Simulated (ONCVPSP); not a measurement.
# Pseudopotential generation for francium: ONCV, PBE

Do these settings give a usable potential? It is generated, then checked for transferability, scattering, ghosts and hardness.

The numbers are computed with ONCVPSP 4.0.1.1 (patched build) (PBE, scalar-relativistic, spin-unpolarised reference atom).

## 1. The atom and the settings

Typed settings, in words:

* element: francium (Fr, Z = 87)
* type: optimised norm-conserving Vanderbilt (ONCV)
* frozen core: [Xe] 4f14 5d10
* valence charge: 9
* reference configuration: 6s2 6p6 7s1
* partial waves: 6s+7s: rc 2.60 bohr, ncon 4, nbas 9, qcut 5 1/bohr, 2 projectors; 6p: rc 3.70 bohr, ncon 4, nbas 7, qcut 3.4 1/bohr, 1 projector; d scattering state at 0.25 Ha: rc 3.40 bohr, ncon 3, nbas 8, qcut 3.2 1/bohr, 1 projector
* local potential: polynomial inside 2.10 bohr (lpopt 5, dvloc0 1 Ha)
* core correction: not asked for

The nodes and maxima of the atom's own shells, from an earlier all-electron run, set the scale for the radii.

All-electron outer shells of the reference configuration (PBE, scalar-relativistic, ld1.x):

| shell | level (eV) | outermost node (bohr) | outermost maximum (bohr) |
| --- | --- | --- | --- |
| 6s | -28.45 | 0.88 | 1.58 |
| 6p | -12.21 | 1.01 | 1.93 |
| 7s | -2.17 | 2.12 | 4.58 |
| 7p | -0.61 | 2.81 | 7.00 |
| 6d | -0.22 | 1.29 | 4.81 |

## 2. Generation

Input file Fr.dat:

```
# ATOM AND REFERENCE CONFIGURATION
# atsym  z   nc   nv     iexc    psfile
  Fr 87.00   13    3        4      upf
#
#   n    l    f
    1    0    2.00
    2    0    2.00
    2    1    6.00
    3    0    2.00
    3    1    6.00
    3    2   10.00
    4    0    2.00
    4    1    6.00
    4    2   10.00
    4    3   14.00
    5    0    2.00
    5    1    6.00
    5    2   10.00
    6    0    2.00
    6    1    6.00
    7    0    1.00
#
# PSEUDOPOTENTIAL AND OPTIMIZATION
# lmax
    2
#
#   l,   rc,      ep,       ncon, nbas, qcut
    0    2.60    0.00    4    9    5.00
    1    3.70    0.00    4    7    3.40
    2    3.40    0.25    3    8    3.20
#
# LOCAL POTENTIAL
# lloc, lpopt,  rc(5),   dvloc0
    4    5    2.10    1.00
#
# VANDERBILT-KLEINMAN-BYLANDER PROJECTORs
# l, nproj, debl
    0    2    3.20
    1    1    2.30
    2    1    2.90
#
# MODEL CORE CHARGE
# icmod, fcfact, rcfact
    0    0.00    0.00
#
# LOG DERIVATIVE ANALYSIS
# epsh1, epsh2, depsh
   -3.00    5.00    0.02
#
# OUTPUT GRID
# rlmax, drl
    6.00    0.01
#
# TEST CONFIGURATIONS
# ncnf
    4
# nvcnf
#   n    l    f
    3
    6    0    2.00
    6    1    6.00
    7    0    0.00
#
    3
    6    0    2.00
    6    1    6.00
    7    0    0.50
#
    4
    6    0    2.00
    6    1    6.00
    7    0    0.00
    7    1    1.00
#
    3
    6    0    1.00
    6    1    6.00
    7    0    1.00
#
```

Command:

```bash
$ oncvpsp.x < Fr.dat > Fr.out
```

Output in Fr.out (without the consistency checks and plot data):

```text
ONCVPSP  (Optimized Norm-Conservinng Vanderbilt PSeudopotential)
scalar-relativistic version 4.0.1.1, modified

#   n    l    f        energy (Ha)
    1    0    2.00    -3.7271287E+03
    2    0    2.00    -6.8182246E+02
    2    1    6.00    -5.7606115E+02
    3    0    2.00    -1.6818515E+02
    3    1    6.00    -1.3839293E+02
    3    2   10.00    -1.1038571E+02
    4    0    2.00    -4.0691539E+01
    4    1    6.00    -3.0945180E+01
    4    2   10.00    -2.0409460E+01
    4    3   14.00    -8.9731875E+00
    5    0    2.00    -8.1504675E+00
    5    1    6.00    -5.2751474E+00
    5    2   10.00    -2.1175010E+00
    6    0    2.00    -1.0457281E+00
    6    1    6.00    -4.4863360E-01
    7    0    1.00    -7.9727382E-02

Reference configufation results
  iterations    25
  all-electron total energy (Ha)   -2.42585996D+04

Begin loop to  construct optimized pseudo wave functions
and semi-local pseudopoentials for all angular momenta

Calculating optimized projector #   1

 for l=   0

    Fraction of norm inside rc  0.915535
    Optimizing pswf for qcut=   5.01 a_B^-1,  ecut=  12.54 Ha
    Residual kinetic energy error=  5.31D-07 Ha

    Energy error per electron        Cutoff
         Ha          eV             Ha
         0.01000     0.27211        6.11
         0.00100     0.02721        8.16
         0.00010     0.00272        9.77
         0.00001     0.00027       11.05

Calculating optimized projector #   2

 for l=   0

    Fraction of norm inside rc  0.040156
    Optimizing pswf for qcut=   5.01 a_B^-1,  ecut=  12.54 Ha
    Residual kinetic energy error=  2.56D-07 Ha

    Energy error per electron        Cutoff
         Ha          eV             Ha
         0.01000     0.27211        3.76
         0.00100     0.02721        6.80
         0.00010     0.00272        8.85
         0.00001     0.00027       10.54

Calculating optimized projector #   1

 for l=   1

    Fraction of norm inside rc  0.946019
    Optimizing pswf for qcut=   3.41 a_B^-1,  ecut=   5.80 Ha
    Residual kinetic energy error=  1.17D-07 Ha

    Energy error per electron        Cutoff
         Ha          eV             Ha
         0.01000     0.27211        2.40
         0.00100     0.02721        3.34
         0.00010     0.00272        4.12
         0.00001     0.00027        4.80

WARNING wellstate: moderately localized bound state found for n= 6 l=  2
WARNING scattering state with energy  0.05000000
WARNING will be used for the first projector

   Wellstate for l =  2  n =  6
     eigenvalue =   0.0500
     asymptotic potential =   0.5500
     half-point radius =  6.6569

Calculating optimized projector #   1

 for l=   2

    Fraction of norm inside rc  0.461461
    Optimizing pswf for qcut=   3.20 a_B^-1,  ecut=   5.11 Ha
    Residual kinetic energy error=  3.75D-07 Ha

    Energy error per electron        Cutoff
         Ha          eV             Ha
         0.01000     0.27211        1.93
         0.00100     0.02721        2.85
         0.00010     0.00272        3.59
         0.00001     0.00027        4.27

Construct Vanderbilt / Kleinmman-Bylander projectors

B matrix Hermiticity error, ll=   0
   1   2    5.3285E-05

  Orthonormal projector coefficients  4.5171E+00  2.6242E-01

Pseudoatom total energy  -19.447811

Diagnostic tests using Vanderbilt-Kleinman-Bylander pseudopotentials
  1 or more projectors used as specified by nproj input data

   l    rcore       rmatch      e in        delta e   norm test  slope test

   0   2.6016854   2.6806782  -1.0457281   0.0000006   1.0000891   1.0000884
   0   2.6016854   2.6806782  -0.0797274   0.0000007   1.0000226   1.0000183

   1   3.7028459   3.8152723  -0.4486336   0.0000000   0.9999999   0.9999993

   2   3.4053669   3.5087612   0.0500000   0.0000037   1.0000007   1.0000007

 Testing for bound ghosts
   n   l    E NL Schr. Eq   E Basis Diag.   E Cutoff

   1   0       -1.045728       -1.045727     51.77
   2   0       -0.079727       -0.045319     51.77

   2   1       -0.448634       -0.448619     11.42

   3   2       -0.008106        0.006435     22.17

 Testing for highly-localized positive-energy ghosts
       l    <radius>/rc     E Basis Diag.   E Cutoff

       0        0.788014        3.837881     51.77  WARNING - GHOST(+)

Test configuration 0

   n   l     f        eae           eps        diff
   1   0  2.0000-3727.12866020
   2   0  2.0000 -681.82246251
   2   1  6.0000 -576.06114820
   3   0  2.0000 -168.18515106
   3   1  6.0000 -138.39292918
   3   2 10.0000 -110.38571366
   4   0  2.0000  -40.69153879
   4   1  6.0000  -30.94518012
   4   2 10.0000  -20.40946043
   4   3 14.0000   -8.97318746
   5   0  2.0000   -8.15046751
   5   1  6.0000   -5.27514736
   5   2 10.0000   -2.11750101
   6   0  2.0000   -1.04572810   -1.04572754    5.55D-07
   6   1  6.0000   -0.44863360   -0.44863360    0.00D+00
   7   0  1.0000   -0.07972738   -0.07972670    6.85D-07

    Total energies and differences
      AE_ref= -2.42585996D+04  AE_tst= -2.42585996D+04  dif=  0.00D+00
      PS_ref= -1.94478109D+01  PS_tst= -1.94478109D+01  dif= -5.54D-13
      PSP excitation error=  5.54D-13

Test configuration 1

   n   l     f        eae           eps        diff
   1   0  2.0000-3727.32409134
   2   0  2.0000 -682.01783622
   2   1  6.0000 -576.25650501
   3   0  2.0000 -168.38054762
   3   1  6.0000 -138.58832229
   3   2 10.0000 -110.58110836
   4   0  2.0000  -40.88690573
   4   1  6.0000  -31.14053488
   4   2 10.0000  -20.60480503
   4   3 14.0000   -9.16852902
   5   0  2.0000   -8.34564629
   5   1  6.0000   -5.47022407
   5   2 10.0000   -2.31235274
   6   0  2.0000   -1.23991364   -1.23953811    3.76D-04
   6   1  6.0000   -0.63997185   -0.63962375    3.48D-04

    Total energies and differences
      AE_ref= -2.42585996D+04  AE_tst= -2.42584513D+04  dif=  1.48D-01
      PS_ref= -1.94478109D+01  PS_tst= -1.92995487D+01  dif=  1.48D-01
      PSP excitation error=  2.72D-05

Test configuration 2

   n   l     f        eae           eps        diff
   1   0  2.0000-3727.22023978
   2   0  2.0000 -681.91402233
   2   1  6.0000 -576.15270152
   3   0  2.0000 -168.27672063
   3   1  6.0000 -138.48449747
   3   2 10.0000 -110.47728251
   4   0  2.0000  -40.78309841
   4   1  6.0000  -31.03673531
   4   2 10.0000  -20.50101194
   4   3 14.0000   -9.06473795
   5   0  2.0000   -8.24195977
   5   1  6.0000   -5.36660207
   5   2 10.0000   -2.20887286
   6   0  2.0000   -1.13689705   -1.13677624    1.21D-04
   6   1  6.0000   -0.53878084   -0.53866902    1.12D-04
   7   0  0.5000   -0.14720391   -0.14717624    2.77D-05

    Total energies and differences
      AE_ref= -2.42585996D+04  AE_tst= -2.42585432D+04  dif=  5.64D-02
      PS_ref= -1.94478109D+01  PS_tst= -1.93914471D+01  dif=  5.64D-02
      PSP excitation error=  9.98D-07

Test configuration 3

   n   l     f        eae           eps        diff
   1   0  2.0000-3727.18342859
   2   0  2.0000 -681.87724762
   2   1  6.0000 -576.11591103
   3   0  2.0000 -168.24000207
   3   1  6.0000 -138.44777689
   3   2 10.0000 -110.44056201
   4   0  2.0000  -40.74639883
   4   1  6.0000  -31.00003314
   4   2 10.0000  -20.46430839
   4   3 14.0000   -9.02803675
   5   0  2.0000   -8.20525668
   5   1  6.0000   -5.32986885
   5   2 10.0000   -2.17209042
   6   0  2.0000   -1.10025490   -1.09766630    2.59D-03
   6   1  6.0000   -0.50129179   -0.49890078    2.39D-03
   7   1  1.0000   -0.04676825   -0.04688873   -1.20D-04

    Total energies and differences
      AE_ref= -2.42585996D+04  AE_tst= -2.42585406D+04  dif=  5.90D-02
      PS_ref= -1.94478109D+01  PS_tst= -1.93896239D+01  dif=  5.82D-02
      PSP excitation error=  8.57D-04

Test configuration 4

   n   l     f        eae           eps        diff
   1   0  2.0000-3727.55552944
   2   0  2.0000 -682.24652312
   2   1  6.0000 -576.48512674
   3   0  2.0000 -168.60891491
   3   1  6.0000 -138.81665944
   3   2 10.0000 -110.80939628
   4   0  2.0000  -41.11451776
   4   1  6.0000  -31.36793746
   4   2 10.0000  -20.83198665
   4   3 14.0000   -9.39558930
   5   0  2.0000   -8.56912105
   5   1  6.0000   -5.69197585
   5   2 10.0000   -2.52765260
   6   0  1.0000   -1.41137547   -1.40579535    5.58D-03
   6   1  6.0000   -0.78066971   -0.77961662    1.05D-03
   7   0  1.0000   -0.27794790   -0.27748650    4.61D-04

    Total energies and differences
      AE_ref= -2.42585996D+04  AE_tst= -2.42573756D+04  dif=  1.22D+00
      PS_ref= -1.94478109D+01  PS_tst= -1.82258795D+01  dif=  1.22D+00
      PSP excitation error=  2.12D-03
```

Run time: 3.8 s. Hardware: 1 thread of AMD EPYC 9R45, shared host.

The projector energies used in the d channel were 0.050 Ha; the program set a typed value aside.

All-electron and pseudo partial waves u(r) = r·R(r), from the program's wave files:

```tsv
r (bohr)	6p AE	6p PS
0.185	0.0085	0.0182
0.370	0.1490	0.0708
0.555	-0.2938	0.1518
0.740	-0.3674	0.2524
0.925	-0.1378	0.3620
1.110	0.1696	0.4697
1.295	0.4335	0.5658
1.480	0.6175	0.6426
1.665	0.7242	0.6952
1.850	0.7690	0.7219
2.035	0.7687	0.7236
2.220	0.7383	0.7037
2.405	0.6896	0.6667
2.590	0.6310	0.6178
2.775	0.5687	0.5621
2.960	0.5067	0.5039
3.145	0.4474	0.4465
3.330	0.3922	0.3921
3.515	0.3420	0.3420
3.700	0.2969	0.2969
3.885	0.2569	0.2569
4.070	0.2216	0.2216
4.255	0.1907	0.1907
4.440	0.1638	0.1638
4.625	0.1404	0.1404
4.810	0.1202	0.1202
```

## 3. Transferability, from the output's test configurations

Energies count from the reference configuration 6s2 6p6 7s1; the error is all-electron less pseudo.

| valence configuration | charge | ΔE all-electron (eV) | error AE − PS (meV) |
| --- | --- | --- | --- |
| 6s2 6p6 7s0 | +1 | 4.035 | +0.7 |
| 6s2 6p6 7s0.5 | +0.5 | 1.534 | 0.0 |
| 6s2 6p6 7s0 7p1 | 0 | 1.607 | +23 |
| 6s1 6p6 7s1 | +1 | 33.308 | +58 |

## 4. Logarithmic derivatives

Taken from the files of the generation run. The phase is arctan(r·R′/R) of the radial function R, unwrapped, with energies in Ha. A pole is an energy at which the radial function vanishes at the test radius. The pseudo phase is shifted by a multiple of π to meet the all-electron one at the reference energy. Levels narrower than the energy grid can be missing from the poles. The last column is the largest difference on the grid between −0.5 and +0.5 Ha.

| channel | radius (bohr) | reference (Ha) | poles AE | poles PS | window around the reference with phases within 0.05 rad (Ha) | largest difference near zero (rad) |
| --- | --- | --- | --- | --- | --- | --- |
| s | 2.63 | -0.08 | -0.78, 3.22 | -0.78, 3.08, 4.22 | below 3.6 | 0.000 |
| p | 3.75 | -0.45 | -0.37, 1.39, 4.10 | -0.37, 0.97, 2.51 | below 0.0 | 0.455 |
| d | 3.45 | 0.05 | -2.10, 0.57, 2.91 | 0.55, 2.11, 4.58 | -2.1 to 0.9 | 0.004 |

Phases (rad) along the scan:

```tsv
E (Ha)	p AE	p PS	d AE	d PS
-2.98	1.443	1.443	1.434	-1.708
-2.54	1.430	1.430	1.420	-1.721
-2.10	1.411	1.411	-1.730	-1.739
-1.66	1.383	1.383	-1.765	-1.766
-1.22	1.332	1.332	-1.808	-1.809
-0.78	1.170	1.168	-1.895	-1.897
-0.34	-1.623	-1.625	-2.208	-2.211
0.10	-2.149	-2.233	-4.201	-4.201
0.54	-4.220	-4.402	-4.699	-4.709
0.98	-4.604	-4.715	-4.913	-5.011
1.42	-4.720	-5.142	-5.928	-7.405
1.86	-4.821	-7.663	-7.576	-7.781
2.30	-5.114	-7.817	-7.756	-7.902
2.74	-7.430	-7.893	-7.831	-8.100
3.18	-7.729	-8.000	-7.888	-10.366
3.62	-7.806	-8.917	-7.957	-10.852
4.06	-7.850	-10.798	-8.128	-10.940
4.50	-7.890	-10.922	-10.041	-10.988
4.94	-7.946	-10.972	-10.802	-11.030
```

## 5. Plane-wave cutoff and ghosts

Read off the output, the cutoffs (Ha) at which the residual kinetic energy of the hardest occupied pseudo-wave falls to 1 and 0.1 mHa per electron: 8.2 Ha and 9.8 Ha.

The program's own ghost test: no bound ghost flagged; GHOST(+) flagged for s at 104.4 eV.

Cutoff (Ha) at which the first wave of each channel reaches a given error (Ha per electron):

```tsv
error	s	p	d
1.0e-02	6.1	2.4	1.9
3.2e-03	7.1	2.9	2.4
1.0e-03	8.2	3.3	2.9
3.2e-04	9.0	3.7	3.3
1.0e-04	9.8	4.1	3.6
3.2e-05	10.5	4.5	3.9
1.0e-05	11.1	4.8	4.3
```

## 6. Outcome

```
                                                quantity                     value
  cutoffs for 1 and 0.1 mHa per electron, occupied waves         8.2 Ha and 9.8 Ha
                                            bound ghosts                none found
                                          GHOST(+) flags               s at 104 eV
                            largest test error (AE − PS)  +58 meV, for 6s1 6p6 7s1
largest phase difference near zero energy, channels read                 0.455 rad
                 projector energies reset by the program               d: 0.050 Ha
```

**Reading.** The worst unpolarised test, 6s1 6p6 7s1, is off by 58 meV on 33.3 eV; by total energies transferability rates as fair. The potential is soft on the atom at that tolerance: the looser tolerance needs 8.2 Ha. At the looser tolerance the 6s wave is the slowest; 7s needs 7 Ha. No bound ghost shows below the valence levels. Near zero energy the largest phase difference among the channels read is 0.45 rad, in the p channel. In the p channel the atom's pole at 1.39 Ha sits lower, at 0.97 Ha, in the pseudo curve. The program also flags highly localised states, GHOST(+) (s).
